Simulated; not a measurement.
# HgPd: one candidate structure, part 2 of 2

Where does HgPd go from the start given, NaTl (B32) type (Fd-3m, No. 227)?

DFT PBE, scalar-relativistic, plane waves, PAW. Earlier steps stand in the parts before.

## 4. Relaxing cell and atoms

File input.yaml:

```yaml
crystal:
  lattice:
    - [0.0, 3.3064146714, 3.3064146714]
    - [3.3064146714, 0.0, 3.3064146714]
    - [3.3064146714, 3.3064146714, 0.0]
  atoms:
    - { symbol: Hg, position: [0.0, 0.0, 0.0] }
    - { symbol: Hg, position: [0.25, 0.25, 0.25] }
    - { symbol: Pd, position: [0.5, 0.5, 0.5] }
    - { symbol: Pd, position: [0.75, 0.75, 0.75] }
basis:
  ecutwfc: 420
kpoints:
  mp_grid: { grid: [12, 12, 12] }
hamiltonian:
  xc: pbe
scf:
  occupations: { method: gaussian, width: 0.1 }
output:
  forces: true
  stress: true
  eigenvalues: true
relax:
  adjacent_minimum: "off"
  f_tol: 0.01
  max_steps: 80
  cell: { stress_tol: 0.05 }
```

Started as:

```
$ dft run input.yaml --threads 1 --pin off --max-ram 2560MiB --backend cpu --events-out ev --progress --plain --runs-dir out
```

What it wrote:

```text
Warning: RAYON_NUM_THREADS=1 ignored (pool sized by the plan → 1); use --threads N
Engine: dft, aarch64-unknown-linux-gnu
Pseudopotentials: kind: paw
Pseudopotential: Hg, paw, valence charge 20, recommended cutoff 420 eV (normal), Hg.paw
Pseudopotential: Pd, paw, valence charge 18, recommended cutoff 420 eV (normal), Pd.paw
Functional definition: PBE
  parameter kappa = 0.804
  parameter beta = 0.06672455060314922
  exchange = pbe_x(kappa = kappa, mu = beta*pi^2/3)
  correlation = pbe_c(beta = beta)
Crystal: 4 atoms, lattice volume = 72.294 Å³
Basis set: ecut = 420 eV, 1411 PW (Γ), exchange–correlation on 64×64×64 points (8 copies of the dense FFT grid, shifted against one another)
Bands: 46, of which v1, the nominal top of the filled ones, is band 38 counted from 1 (37 counted from 0)
Symmetry: 48 space group operations
Space group: Fd-3m (ITA 227), of the structure as read, at distance tolerance 4.2e-5 Å
k-points: 72 of 1728
Non-local potential: Hg, projectors of the file, l = 0: 3, l = 1: 2, l = 2: 2, l = 3: 1
Non-local potential: Pd, projectors of the file, l = 0: 2, l = 1: 2, l = 2: 2, l = 3: 1
PAW form: soft (Blöchl's): semilocal exchange-correlation on the pseudo side does not see the compensation charge
PAW one-centre angular grid: Hg, 590 points (default); XC on 64 Gauss nodes
PAW one-centre angular grid: Pd, 590 points (default); XC on 64 Gauss nodes
Initial density: superposition of atomic densities (neutral atoms: chi_scale 0, normalization atom), corrected by the library's trained network
Initial wavefunctions: pseudopotential atomic-orbital guess
Functional: x = pbe(κ = 0.804, μ = 0.2195149727645171), c = pbe(β = 0.06672455060314922)
SCF iter   1: F=—  HF=-41572.752073 eV  |F-HF|=—  |Δ(HF+E_count)|=         —  Δρ=4.04e-3  dr2=7.63e-3  ethr=1.77e-3  ⟨swp⟩=5.5  Hψ=11852  notcnv=0  defer=45
preconditioner: auto → Kerker (q_TF=auto, 2.751 Å⁻¹)  [metal: Δε(μ)=0.028 eV  Ē_g=10.670 eV  σ=0.100 eV  W_gap=0.16  n_scr=26 (ndim 8)  ℏωp=29.0 eV  f_vac=0.000  D(μ)=1.82/eV (n_scr^D=14)]
SCF iter   2: F=—  HF=-41572.752638 eV  |F-HF|=—  |Δ(HF+E_count)|=   5.66e-4  Δρ=1.97e-3  dr2=1.60e-3  ethr=1.00e-5  ⟨swp⟩=1.9  Hψ=4635  notcnv=0  defer=51
SCF iter   3: F=—  HF=-41572.752509 eV  |F-HF|=—  |Δ(HF+E_count)|=   1.29e-4  Δρ=2.91e-4  dr2=3.72e-5  ethr=2.11e-6  ⟨swp⟩=2.0  Hψ=3873  notcnv=0  defer=51
SCF iter   4: F=—  HF=-41572.752520 eV  |F-HF|=—  |Δ(HF+E_count)|=   1.09e-5  Δρ=6.85e-5  dr2=2.08e-6  ethr=4.89e-8  ⟨swp⟩=2.0  Hψ=4206  notcnv=0  defer=51
SCF iter   5: F=—  HF=-41572.752521 eV  |F-HF|=—  |Δ(HF+E_count)|=   6.00e-7  Δρ=1.41e-5  dr2=1.43e-7  ethr=2.74e-9  ⟨swp⟩=2.2  Hψ=5466  notcnv=0  defer=51
SCF iter   6: F=-41572.752521 eV  HF=-41572.752521 eV  |F-HF|=5.65e-9  |Δ(HF+E_count)|=  2.98e-10  Δρ=4.93e-6  dr2=1.88e-8  ethr=1.32e-10  ⟨swp⟩=7.4  Hψ=12056  notcnv=0
SCF 1 converged in 6 iterations: F = -41572.752521 eV  dr2 = 1.88e-8
relax step   1: F+E_penalty+E_count = -41572.75252082 eV  Δ(F+E_penalty+E_count) = +0.000e0 eV  max|allowed force component| = 3.180e-18 eV/Å  Δτ_max = 0.0000 Å  P = +0.353 GPa  Ω = 72.294 Å³  (6 SCF iters, dr2 threshold 1.00e-7 eV, accepted)
Crystal: 4 atoms, lattice volume = 72.887 Å³
Initial density: handed on by an earlier stage of this run
Initial wavefunctions: those handed on with the density
iter 1 solved again at ethr=7.19e-7 eV; its pass at ethr=3.10e-3 eV (dr2=5.46e-4 eV) is discarded
SCF iter   1: F=—  HF=-41572.752054 eV  |F-HF|=—  |Δ(HF+E_count)|=         —  Δρ=8.32e-4  dr2=7.39e-4  ethr=7.19e-7  ⟨swp⟩=2.0  Hψ=13660  notcnv=0
preconditioner: auto → Kerker (q_TF=auto, 2.747 Å⁻¹)  [metal: Δε(μ)=0.007 eV  Ē_g=10.614 eV  σ=0.100 eV  W_gap=0.04  n_scr=26 (ndim 8)  ℏωp=28.9 eV  f_vac=0.000  D(μ)=1.88/eV (n_scr^D=14)]
SCF iter   2: F=—  HF=-41572.751952 eV  |F-HF|=—  |Δ(HF+E_count)|=   1.02e-4  Δρ=4.19e-4  dr2=1.94e-4  ethr=7.19e-7  ⟨swp⟩=1.1  Hψ=3319  notcnv=0
SCF iter   3: F=—  HF=-41572.751920 eV  |F-HF|=—  |Δ(HF+E_count)|=   3.26e-5  Δρ=1.01e-4  dr2=1.30e-5  ethr=2.55e-7  ⟨swp⟩=1.1  Hψ=3320  notcnv=0
iter 4 did not close the SCF: its close was put off for the readings that it lacked (scf_convergence_deferred on its scf_iter line)
SCF iter   4: F=-41572.751918 eV  HF=-41572.751918 eV  |F-HF|=2.77e-8  |Δ(HF+E_count)|=   1.47e-6  Δρ=2.32e-5  dr2=2.96e-7  ethr=1.71e-8  ⟨swp⟩=2.0  Hψ=3702  notcnv=0
iter 5 did not close the SCF: its close was put off for the readings that it lacked (scf_convergence_deferred on its scf_iter line)
SCF iter   5: F=-41572.751918 eV  HF=-41572.751918 eV  |F-HF|=6.32e-9  |Δ(HF+E_count)|=   3.81e-8  Δρ=4.40e-6  dr2=1.66e-8  ethr=3.90e-10  ⟨swp⟩=2.0  Hψ=4562  notcnv=0
SCF iter   6: F=-41572.751918 eV  HF=-41572.751918 eV  |F-HF|=1.46e-11  |Δ(HF+E_count)|=  1.16e-10  Δρ=1.31e-6  dr2=1.06e-9  ethr=2.18e-11  ⟨swp⟩=1.1  Hψ=8654  notcnv=0
SCF 2 converged in 6 iterations: F = -41572.751918 eV  dr2 = 1.06e-9
relax step   2: F+E_penalty+E_count = -41572.75191838 eV  Δ(F+E_penalty+E_count) = +6.024e-4 eV  max|allowed force component| = 2.241e-17 eV/Å  Δτ_max = 0.0000 Å  P = -0.550 GPa  Ω = 72.887 Å³  energy of the carried Pulay correction = -2.202e-4 eV  (6 SCF iters, dr2 threshold 3.11e-7 eV, rejected (line search))
Crystal: 4 atoms, lattice volume = 72.524 Å³
iter 1 solved again at ethr=2.83e-7 eV; its pass at ethr=3.10e-3 eV (dr2=2.15e-4 eV) is discarded
SCF iter   1: F=—  HF=-41572.752736 eV  |F-HF|=—  |Δ(HF+E_count)|=         —  Δρ=5.08e-4  dr2=2.73e-4  ethr=2.83e-7  ⟨swp⟩=2.0  Hψ=13368  notcnv=0
preconditioner: auto → Kerker (q_TF=auto, 2.750 Å⁻¹)  [metal: Δε(μ)=0.020 eV  Ē_g=10.656 eV  σ=0.100 eV  W_gap=0.11  n_scr=26 (ndim 8)  ℏωp=28.9 eV  f_vac=0.000  D(μ)=1.85/eV (n_scr^D=14)]
SCF iter   2: F=—  HF=-41572.752692 eV  |F-HF|=—  |Δ(HF+E_count)|=   4.37e-5  Δρ=2.56e-4  dr2=7.11e-5  ethr=2.83e-7  ⟨swp⟩=1.0  Hψ=3312  notcnv=0
SCF iter   3: F=—  HF=-41572.752669 eV  |F-HF|=—  |Δ(HF+E_count)|=   2.32e-5  Δρ=6.14e-5  dr2=4.74e-6  ethr=9.35e-8  ⟨swp⟩=1.0  Hψ=3313  notcnv=0
SCF iter   4: F=—  HF=-41572.752684 eV  |F-HF|=—  |Δ(HF+E_count)|=   1.59e-5  Δρ=1.40e-5  dr2=1.06e-7  ethr=6.24e-9  ⟨swp⟩=2.0  Hψ=3705  notcnv=0
SCF iter   5: F=—  HF=-41572.752684 eV  |F-HF|=—  |Δ(HF+E_count)|=   1.49e-8  Δρ=2.66e-6  dr2=5.98e-9  ethr=1.40e-10  ⟨swp⟩=2.0  Hψ=4546  notcnv=0
SCF iter   6: F=—  HF=-41572.752684 eV  |F-HF|=—  |Δ(HF+E_count)|=  9.46e-11  Δρ=7.86e-7  dr2=3.82e-10  ethr=7.86e-12  ⟨swp⟩=2.5  Hψ=4821  notcnv=0
SCF iter   7: F=-41572.752684 eV  HF=-41572.752684 eV  |F-HF|=0.00e0  |Δ(HF+E_count)|=  4.37e-11  Δρ=1.80e-7  dr2=2.50e-11  ethr=1.00e-12  ⟨swp⟩=4.0  Hψ=10660  notcnv=0
SCF 3 converged in 7 iterations: F = -41572.752684 eV  dr2 = 2.50e-11
relax step   3: F+E_penalty+E_count = -41572.75268445 eV  Δ(F+E_penalty+E_count) = -1.636e-4 eV  max|allowed force component| = 2.392e-17 eV/Å  Δτ_max = 0.0000 Å  P = -0.004 GPa  Ω = 72.524 Å³  energy of the carried Pulay correction = -8.576e-5 eV  (7 SCF iters, accepted)
Initial wavefunctions: pseudopotential atomic-orbital guess (no wavefunctions were taken with the density)
iter 1 solved again at ethr=1.28e-8 eV; its pass at ethr=3.10e-3 eV (dr2=9.69e-6 eV) is discarded
SCF iter   1: F=—  HF=-41572.752772 eV  |F-HF|=—  |Δ(HF+E_count)|=         —  Δρ=8.54e-6  dr2=9.52e-9  ethr=1.28e-8  ⟨swp⟩=3.4  Hψ=19978  notcnv=0
preconditioner: auto → Kerker (q_TF=auto, 2.750 Å⁻¹)  [metal: Δε(μ)=0.018 eV  Ē_g=10.658 eV  σ=0.100 eV  W_gap=0.10  n_scr=26 (ndim 8)  ℏωp=28.9 eV  f_vac=0.000  D(μ)=1.85/eV (n_scr^D=14)]
SCF iter   2: F=—  HF=-41572.752771 eV  |F-HF|=—  |Δ(HF+E_count)|=   7.19e-7  Δρ=4.36e-6  dr2=2.29e-9  ethr=1.25e-11  ⟨swp⟩=2.0  Hψ=6013  notcnv=0
SCF iter   3: F=—  HF=-41572.752771 eV  |F-HF|=—  |Δ(HF+E_count)|=   1.39e-9  Δρ=6.65e-7  dr2=1.05e-10  ethr=3.02e-12  ⟨swp⟩=2.0  Hψ=6042  notcnv=0
iter 4 did not close the SCF: its close was put off for the readings that it lacked (scf_convergence_deferred on its scf_iter line)
SCF iter   4: F=-41572.752771 eV  HF=-41572.752771 eV  |F-HF|=1.46e-11  |Δ(HF+E_count)|=  3.64e-11  Δρ=1.21e-7  dr2=1.26e-11  ethr=1.00e-12  ⟨swp⟩=1.0  Hψ=3312  notcnv=0
iter 5 did not close the SCF: its close was put off for the readings that it lacked (scf_convergence_deferred on its scf_iter line)
SCF iter   5: F=-41572.752771 eV  HF=-41572.752771 eV  |F-HF|=7.28e-12  |Δ(HF+E_count)|=  7.28e-12  Δρ=3.70e-8  dr2=1.81e-12  ethr=1.00e-12  ⟨swp⟩=1.0  Hψ=3312  notcnv=0
iter 6 did not close the SCF: its close was put off for the readings that it lacked (scf_convergence_deferred on its scf_iter line)
SCF iter   6: F=-41572.752771 eV  HF=-41572.752771 eV  |F-HF|=0.00e0  |Δ(HF+E_count)|=    0.00e0  Δρ=1.03e-8  dr2=4.98e-14  ethr=1.00e-12  ⟨swp⟩=1.0  Hψ=3312  notcnv=0
iter 7 did not close the SCF: its close was put off for the readings that it lacked (scf_convergence_deferred on its scf_iter line)
SCF iter   7: F=-41572.752771 eV  HF=-41572.752771 eV  |F-HF|=7.28e-12  |Δ(HF+E_count)|=  1.46e-11  Δρ=2.01e-9  dr2=4.68e-15  ethr=1.00e-12  ⟨swp⟩=1.0  Hψ=3312  notcnv=0
SCF iter   8: F=-41572.752771 eV  HF=-41572.752771 eV  |F-HF|=0.00e0  |Δ(HF+E_count)|=    0.00e0  Δρ=4.27e-10  dr2=1.79e-16  ethr=1.00e-12  ⟨swp⟩=1.0  Hψ=6912  notcnv=0
SCF 4 converged in 8 iterations: F = -41572.752771 eV  dr2 = 1.79e-16
relax step   4: F+E_penalty+E_count = -41572.75277091 eV  Δ(F+E_penalty+E_count) = -8.646e-5 eV  max|allowed force component| = 2.653e-17 eV/Å  Δτ_max = 0.0000 Å  P = -0.006 GPa  Ω = 72.524 Å³  stress off target by 5.91e-3 GPa  SCF on the basis re-selected at this cell (its energy is not comparable with the rows above)  (8 SCF iters)
basis re-selected at this cell: Δ(F+E_penalty+E_count) = -8.646e-5 eV, ΔP = -0.001 GPa vs the last step (what re-selecting the basis moved, of the pressure what is left beyond the Pulay correction that the steps carried, after the strain that the cell walked since its last selection, with what the two solves' SCF thresholds leave and, on support functions, any second-order correction that the steps lacked; it is no measure of the basis error at this ecutwfc). This SCF's stress stands 5.91e-3 GPa from its target on what of the cell is left free (relax.cell.stress_tol is 5.00e-2 GPa) and its largest allowed force component is 2.65e-17 eV/Å (relax.f_tol is 1.00e-2 eV/Å): within both
SCF converged after 8 iterations
Free energy (F): -41572.752771 eV
Harris-Foulkes:  -41572.752771 eV  (|F-HF|=0.00e0)
Internal energy: -41572.743498 eV  (E = F + TS)
E sigma→0 (E₀):  -41572.748134 eV
Entropy (-TS):   -0.009273 eV (-2.318 meV/atom)
Fermi energy:    17.990572 eV
--- Per-component energies (eV) ---
  E_band       = -991.125141
  E_kinetic    = 2235.626844
  E_local      = -8231.426467  (includes V_loc(G=0)·N_el)
  E_nonlocal   = 580.386802
  E_hartree    = 3456.459919
  E_xc         = -778.313155
  E_vxc        = -948.135174  (∫ρ·V_xc dr)
  E_paw        = -27389.362547  (= ΣΔE_a)
  E_vpaw       = -1540.499344  (= ΣTr[D̂ρ^β])
  E_aug_tail   = 0.002360  (compensation charges beyond the density's cutoff)
  E_ewald      = -11446.117253
  E_smearing   = -0.009273  (= −TS)
  E_closure    = -0.000000  (closes the sum)
  Σ components = -41572.752771   (vs F -41572.752771, Δ=0.00e0)
--- Forces (eV/Å), atoms counted from 1 ---
  atom   1  Hg     0.00000000     0.00000000    -0.00000000
  atom   2  Hg    -0.00000000     0.00000000     0.00000000
  atom   3  Pd    -0.00000000    -0.00000000    -0.00000000
  atom   4  Pd     0.00000000     0.00000000     0.00000000
  max |Σ_I F_I| component: 1.01e-18 eV/Å
--- Stress (GPa, compression-positive) ---
       -0.005909       0.000000       0.000000
        0.000000      -0.005909       0.000000
        0.000000      -0.000000      -0.005909
  P = ⅓ Tr σ = -0.0059 GPa (-0.059 kbar)
--- Band table (eV; the first three rows and the last of 72) ---
  k-point 0: bands = ["-97.1483", "-97.1427", "-65.7627", "-65.7418", "-45.6139", "-45.6139", "-45.6139", "-45.5664", "-45.5664", "-45.5664", "-31.5477", "-31.5477", "-31.5477", "-31.4717", "-31.4717", "-31.4717", "8.9019", "9.9926", "9.9926", "10.2168", "10.2168", "10.2168", "11.0688", "11.0688", "11.0688", "11.7636", "11.7636", "14.9865", "14.9865", "14.9865", "15.7319", "15.7319", "16.4218", "16.4218", "16.4218", "16.9608", "16.9608", "20.2840", "21.8696", "23.2415", "23.2415", "23.2415", "24.1937", "24.1937", "24.1937", "25.0503"]
  k-point 1: bands = ["-97.1482", "-97.1428", "-65.7625", "-65.7421", "-45.6141", "-45.6141", "-45.6136", "-45.5667", "-45.5662", "-45.5662", "-31.5482", "-31.5482", "-31.5474", "-31.4721", "-31.4712", "-31.4712", "8.9802", "10.0038", "10.0038", "10.1970", "10.2231", "10.2231", "11.0720", "11.0720", "11.0816", "11.7617", "11.7617", "14.9596", "14.9596", "14.9834", "15.7513", "15.7513", "16.2592", "16.3913", "16.3913", "16.9611", "16.9611", "20.1512", "21.6829", "23.0141", "23.0834", "23.0834", "24.0950", "24.1267", "24.1267", "25.3410"]
  k-point 2: bands = ["-97.1480", "-97.1430", "-65.7617", "-65.7428", "-45.6148", "-45.6148", "-45.6128", "-45.5676", "-45.5655", "-45.5655", "-31.5495", "-31.5495", "-31.5464", "-31.4732", "-31.4699", "-31.4699", "9.2030", "10.0306", "10.0306", "10.1508", "10.2438", "10.2438", "11.0863", "11.0863", "11.1236", "11.7517", "11.7517", "14.8983", "14.8983", "14.9577", "15.7710", "15.7710", "15.8120", "16.3340", "16.3340", "16.9563", "16.9563", "19.7743", "21.0632", "22.7932", "22.7932", "23.2118", "23.9524", "23.9524", "24.0727", "26.0144"]
  k-point 71: bands = ["-97.1455", "-97.1455", "-65.7523", "-65.7523", "-45.6208", "-45.6208", "-45.5902", "-45.5902", "-45.5595", "-45.5595", "-31.5608", "-31.5608", "-31.5098", "-31.5098", "-31.4588", "-31.4588", "9.8966", "9.8966", "10.1384", "10.1384", "10.6681", "10.6681", "10.9855", "10.9855", "11.8218", "11.8218", "12.9483", "12.9483", "15.2070", "15.2070", "15.6093", "15.6093", "15.7644", "15.7644", "16.8132", "16.8132", "17.0594", "17.0594", "17.2450", "17.2450", "24.0086", "24.0086", "25.3328", "25.3328", "30.4196", "30.4196"]
--- Relaxed structure (3 steps of the walk, 2 accepted, 1 SCFs on fresh bases) ---
  F+E_penalty+E_count = -41572.75277091 eV   max|allowed force component| = 2.653e-17 eV/Å   (the final SCF, on the basis selected at the relaxed cell)
  cell:  # Å, volume = 72.5244 Å³
    - [2.0381488131582358e-34, 3.3099241075212, 3.3099241075212]
    - [3.3099241075212, 5.095372032895589e-35, 3.3099241075212]
    - [3.3099241075212, 3.3099241075212, 0.0]
  atoms:
    - { symbol: Hg, position: [1.6216125745104743e-36, -3.2901833280763814e-36, 9.570876810004729e-37] }
    - { symbol: Hg, position: [0.25, 0.25, 0.25] }
    - { symbol: Pd, position: [0.5, 0.5, 0.5] }
    - { symbol: Pd, position: [0.75, 0.75, 0.75] }
```

Run time: 49 s. Hardware: 1 thread of Arm Neoverse V2, shared host; peak memory 0.46 GiB.

Relaxation path:

```csv
step,energy from step 1 (eV/cell),largest force component (eV/Å),pressure (GPa),volume (Å³)
1,0.0000,0.0000,0.35,72.29
2,0.0006,0.0000,-0.55,72.89
3,-0.0002,0.0000,0.00,72.52
4,-0.0002,0.0000,-0.01,72.52
```

Step 1 is the start. Step 4 repeats the geometry before it on a plane-wave basis chosen anew for that cell, so its energy need not be comparable with the rows above. Step 2 was tried and not accepted.

Lengths and angles in the start's conventional setting:

|  | before | after | change |
| --- | --- | --- | --- |
| a (Å) | 6.613 | 6.620 | +0.1 % |
| b (Å) | 6.613 | 6.620 | +0.1 % |
| c (Å) | 6.613 | 6.620 | +0.1 % |
| volume (Å³/atom) | 18.07 | 18.13 | +0.3 % |
| shortest distance (Å) | 2.863 | 2.866 | +0.1 % |
| space group (0.01 Å) | Fd-3m | Fd-3m | same |

Forces and stress were held to the start's 48 operations: a distortion of lower symmetry was not tested.

## 5. Results

This closing draws on all 2 parts. Changes of volume or cell count from the first structure of part 1.

Formation energies count from the elements, computed with the same settings in runs not shown here.

| quantity | value |
| --- | --- |
| cell (conventional) | a = 6.620 Å, b = 6.620 Å, c = 6.620 Å, α = 90.00°, β = 90.00°, γ = 90.00° |
| space group | Fd-3m (No. 227) |
| volume | 18.13 Å³/atom |
| gap on the mesh | none (metal) |
| formation energy from the elements | -0.040 eV/atom |

What this shows: The space group stayed Fd-3m, and from the first guess the volume went from 19.57 to 18.13 Å³/atom. With -0.04 eV/atom it lies under the elements, which doesn't yet make it stable against other compounds of them. Spin-orbit coupling is left out for Hg.
